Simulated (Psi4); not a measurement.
# PBE/def2-SVP (core potential) run of MoH2O4 (molybdic acid)

Aim: the vertical singlet–triplet gap of MoH2O4 (molybdic acid) at PBE/def2-SVP (core potential), from 2 runs. 

The calculation is run with Psi4 1.11.

1 further run of the same task is left out (set aside as unsound or not needed).

### 1 The system as given

The species is MoH2O4 (7 atoms), meant as a singlet with charge 0. As SMILES, `[O]=[Mo](=[O])([OH])[OH]`. Geometry: relaxed at PBE0-D4/def2-TZVP. This is one conformer, not always the lowest.

Bond lengths: O1–Mo2 1.675 Å, Mo2–O3 1.675 Å, Mo2–O4 1.869 Å, Mo2–O5 1.869 Å, O4–H6 0.961 Å, O5–H7 0.961 Å. Angles: O1–Mo2–O3 109.2°, O1–Mo2–O4 108.8°, O1–Mo2–O5 110.0°, O3–Mo2–O4 110.0°, O3–Mo2–O5 108.8°, O4–Mo2–O5 110.1°, Mo2–O4–H6 123.2°, Mo2–O5–H7 123.3°.

### 2 Energy and forces at PBE/def2-SVP (core potential)

Contents of input.inp:

```
memory 2.2 GB

molecule geom {
  0 1
  O      0.09938070    -3.58989382    -0.44801627
  Mo     0.17965626    -0.54299390     0.40899343
  O      1.19691473    -0.32862337     3.39961730
  O     -3.07713554     0.79939195     0.14101136
  O      2.40199308     1.24155006    -1.67834136
  H     -3.83623852     1.83394141     1.42547711
  H      3.03542928     0.58666548    -3.24876046
  units au
  symmetry c1
  no_reorient
  no_com
}

set basis def2-SVP
set reference rks
set puream true
set e_convergence 1e-09
set d_convergence 1e-08
set scf_type pk
set dft_radial_points 99
set dft_spherical_points 590

energy_value, wavefunction = gradient('pbe', return_wfn=True)
oeprop(wavefunction, 'WIBERG_LOWDIN_INDICES', 'QUADRUPOLE', 'DIPOLE', title='PBE')
print_variables()
```

The run is started by

```
$ psi4 input.inp input.out -n 1
```

input.out:

```text
[...]
    !!!  WARNING: ECP capability is in beta. Please check occupations closely.  !!!
[...]
  Running in c1 symmetry.
[...]
  Nuclear repulsion =  226.529775216206161
[...]
  Multiplicity = 1
[...]
  Nalpha       = 24
  Nbeta        = 24
[...]
    Number of basis functions: 97
[...]
   @RKS iter   1:  -368.65199760004657    4.24544e-01   1.85195e-02 ADIIS/DIIS
[...]
   @RKS iter  15:  -369.98188132935616   -4.54747e-13   2.78735e-09 DIIS
[...]
    Orbital Energies [Eh]
    ---------------------
    Doubly Occupied:
       1A    -18.796890     2A    -18.796877     3A    -18.779387
       4A    -18.779384     5A     -2.541855     6A     -1.594767
       7A     -1.587004     8A     -1.579161     9A     -0.912573
      10A     -0.907396    11A     -0.827372    12A     -0.818258
      13A     -0.489185    14A     -0.485380    15A     -0.387631
      16A     -0.385717    17A     -0.378600    18A     -0.361771
      19A     -0.339601    20A     -0.308551    21A     -0.307949
      22A     -0.293979    23A     -0.290967    24A     -0.271536
[...]
  @RKS Final Energy:  -369.98188132935616
   => Energetics <=
    Nuclear Repulsion Energy =            226.5297752162061613
    One-Electron Energy =                -982.2730637560114246
    Two-Electron Energy =                 428.3768747766028469
    DFT Exchange-Correlation Energy =     -42.6154675661537397
    Empirical Dispersion Energy =           0.0000000000000000
    VV10 Nonlocal Energy =                  0.0000000000000000
    Total Energy =                       -369.9818813293561561
[...]
  -Total Gradient:
     Atom            X                  Y                   Z
    ------   -----------------  -----------------  -----------------
       1        0.000587860560     0.026530276167     0.007161537958
       2        0.005192267535    -0.015686028401     0.011805373734
       3       -0.008849362049    -0.001551662299    -0.025967385482
       4        0.003571244434     0.004570270478     0.010585809849
       5       -0.001764317872    -0.010043310008    -0.006470433639
       6        0.006673882362    -0.008624809644    -0.010130542913
       7       -0.005412281082     0.004807849003     0.013013967579
[...]
 Multipole Moments:
 ------------------------------------------------------------------------------------
     Multipole            Electronic (a.u.)      Nuclear  (a.u.)        Total (a.u.)
 ------------------------------------------------------------------------------------
 L = 1.  Multiply by 2.5417464519 to convert [e a0] to [Debye]
 Dipole X            :         -6.9390915            6.6836022           -0.2554893
 Dipole Y            :         20.9742540          -20.2019092            0.7723448
 Dipole Z            :        -15.7985887           15.2167929           -0.5817958
 Magnitude           :                                                    1.0001388
 L = 2.  Multiply by 1.3450342976 to convert [e a0^2] to [Debye ang]
 Quadrupole XX       :       -188.1743193          157.8289484          -30.3453709
 Quadrupole XY       :          6.1605919           -8.4423310           -2.2817391
[...]
```

It took 33 s on 1 thread of Intel Xeon Platinum 8259CL at 2.50GHz (Skylake/Cascade Lake), shared host; peak memory 1.2 GiB.

### 3 The triplet: a single-point energy at UPBE/def2-SVP (core potential)

Contents of calc.dat:

```
memory 2200 mb

molecule mol {
  0 3
  O      0.052590    -1.899690    -0.237080
  Mo     0.095070    -0.287340     0.216430
  O      0.633380    -0.173900     1.799000
  O     -1.628350     0.423020     0.074620
  O      1.271080     0.657000    -0.888140
  H     -2.030050     0.970480     0.754330
  H      1.606280     0.310450    -1.719170
  symmetry c1
  no_reorient
  no_com
}

set basis def2-SVP
set reference uks
set puream true
set e_convergence 1e-09
set d_convergence 1e-08
set scf_type pk
set dft_radial_points 99
set dft_spherical_points 590
set maxiter 100

result, w = energy("pbe", return_wfn=True)
oeprop(w, "LOWDIN_CHARGES", "WIBERG_LOWDIN_INDICES", "QUADRUPOLE")
```

The run is started by

```
$ psi4 calc.dat calc.out -n 1
```

calc.out:

```text
[...]
    !!!  WARNING: ECP capability is in beta. Please check occupations closely.  !!!
[...]
  Running in c1 symmetry.
[...]
  Nuclear repulsion =  226.529775144928550
[...]
  Multiplicity = 3
[...]
  Nalpha       = 25
  Nbeta        = 23
[...]
    Number of basis functions: 97
[...]
   @UKS iter   1:  -368.94603329561909    1.18115e-01   1.51281e-02 DIIS/ADIIS
[...]
   @UKS iter  27:  -369.81139051399583   -2.84217e-13   5.23261e-09 DIIS
[...]
   @S^2 Observed:                2.009270961E+00
[...]
    Orbital Energies [Eh]
    ---------------------
    Alpha Occupied:
       1A    -18.812905     2A    -18.812902     3A    -18.775505
       4A    -18.775492     5A     -2.505493     6A     -1.569640
       7A     -1.559331     8A     -1.539549     9A     -0.892486
      10A     -0.885910    11A     -0.864439    12A     -0.854587
      13A     -0.469832    14A     -0.467673    15A     -0.420740
      16A     -0.391316    17A     -0.379110    18A     -0.364171
      19A     -0.347185    20A     -0.339736    21A     -0.312218
      22A     -0.298274    23A     -0.292828    24A     -0.280015
      25A     -0.098718
    Alpha Virtual:
[...]
  @UKS Final Energy:  -369.81139051399583
   => Energetics <=
    Nuclear Repulsion Energy =            226.5297751449285499
    One-Electron Energy =                -982.4676317526979119
    Two-Electron Energy =                 428.8228861226169784
    DFT Exchange-Correlation Energy =     -42.6964200288434341
    Empirical Dispersion Energy =           0.0000000000000000
    VV10 Nonlocal Energy =                  0.0000000000000000
    Total Energy =                       -369.8113905139958320
[...]
 Multipole Moments:
 ------------------------------------------------------------------------------------
     Multipole            Electronic (a.u.)      Nuclear  (a.u.)        Total (a.u.)
 ------------------------------------------------------------------------------------
 L = 1.  Multiply by 2.5417464519 to convert [e a0] to [Debye]
 Dipole X            :         -6.7971848            6.6836023           -0.1135826
 Dipole Y            :         20.5453217          -20.2019093            0.3434124
 Dipole Z            :        -15.4754970           15.2167929           -0.2587041
 Magnitude           :                                                    0.4447032
 L = 2.  Multiply by 1.3450342976 to convert [e a0^2] to [Debye ang]
 Quadrupole XX       :       -189.1575888          157.8289484          -31.3286404
 Quadrupole XY       :          6.0822584           -8.4423307           -2.3600723
[...]
```

Run time: 59 s. Hardware: 1 thread of Intel Xeon Platinum 8259CL at 2.50GHz (Skylake/Cascade Lake), shared host; peak memory 1.2 GiB.

### 4 Results

At PBE/def2-SVP (core potential):

| quantity | value |
| --- | --- |
| singlet: total energy | -369.98188 Eh |
| singlet: dipole moment | 2.54 D |
| singlet: HOMO energy | -7.39 eV |
| singlet: LUMO energy | -2.79 eV |
| singlet: HOMO–LUMO gap | 4.60 eV |
| singlet: largest force on an atom | 1.413 eV/Å |
| triplet: total energy | -369.81139 Eh |
| triplet: dipole moment | 1.13 D |
| triplet: HOMO energy (highest over α and β) | -2.69 eV |
| triplet: ⟨S²⟩ | 2.009 |
| vertical energy of the triplet above the singlet | 4.639 eV |

At this shape the triplet lies 4.64 eV (107 kcal/mol) above the singlet. The largest force (singlet) is 1.41 eV/Å: the shape isn't a stationary point for this species at this level.
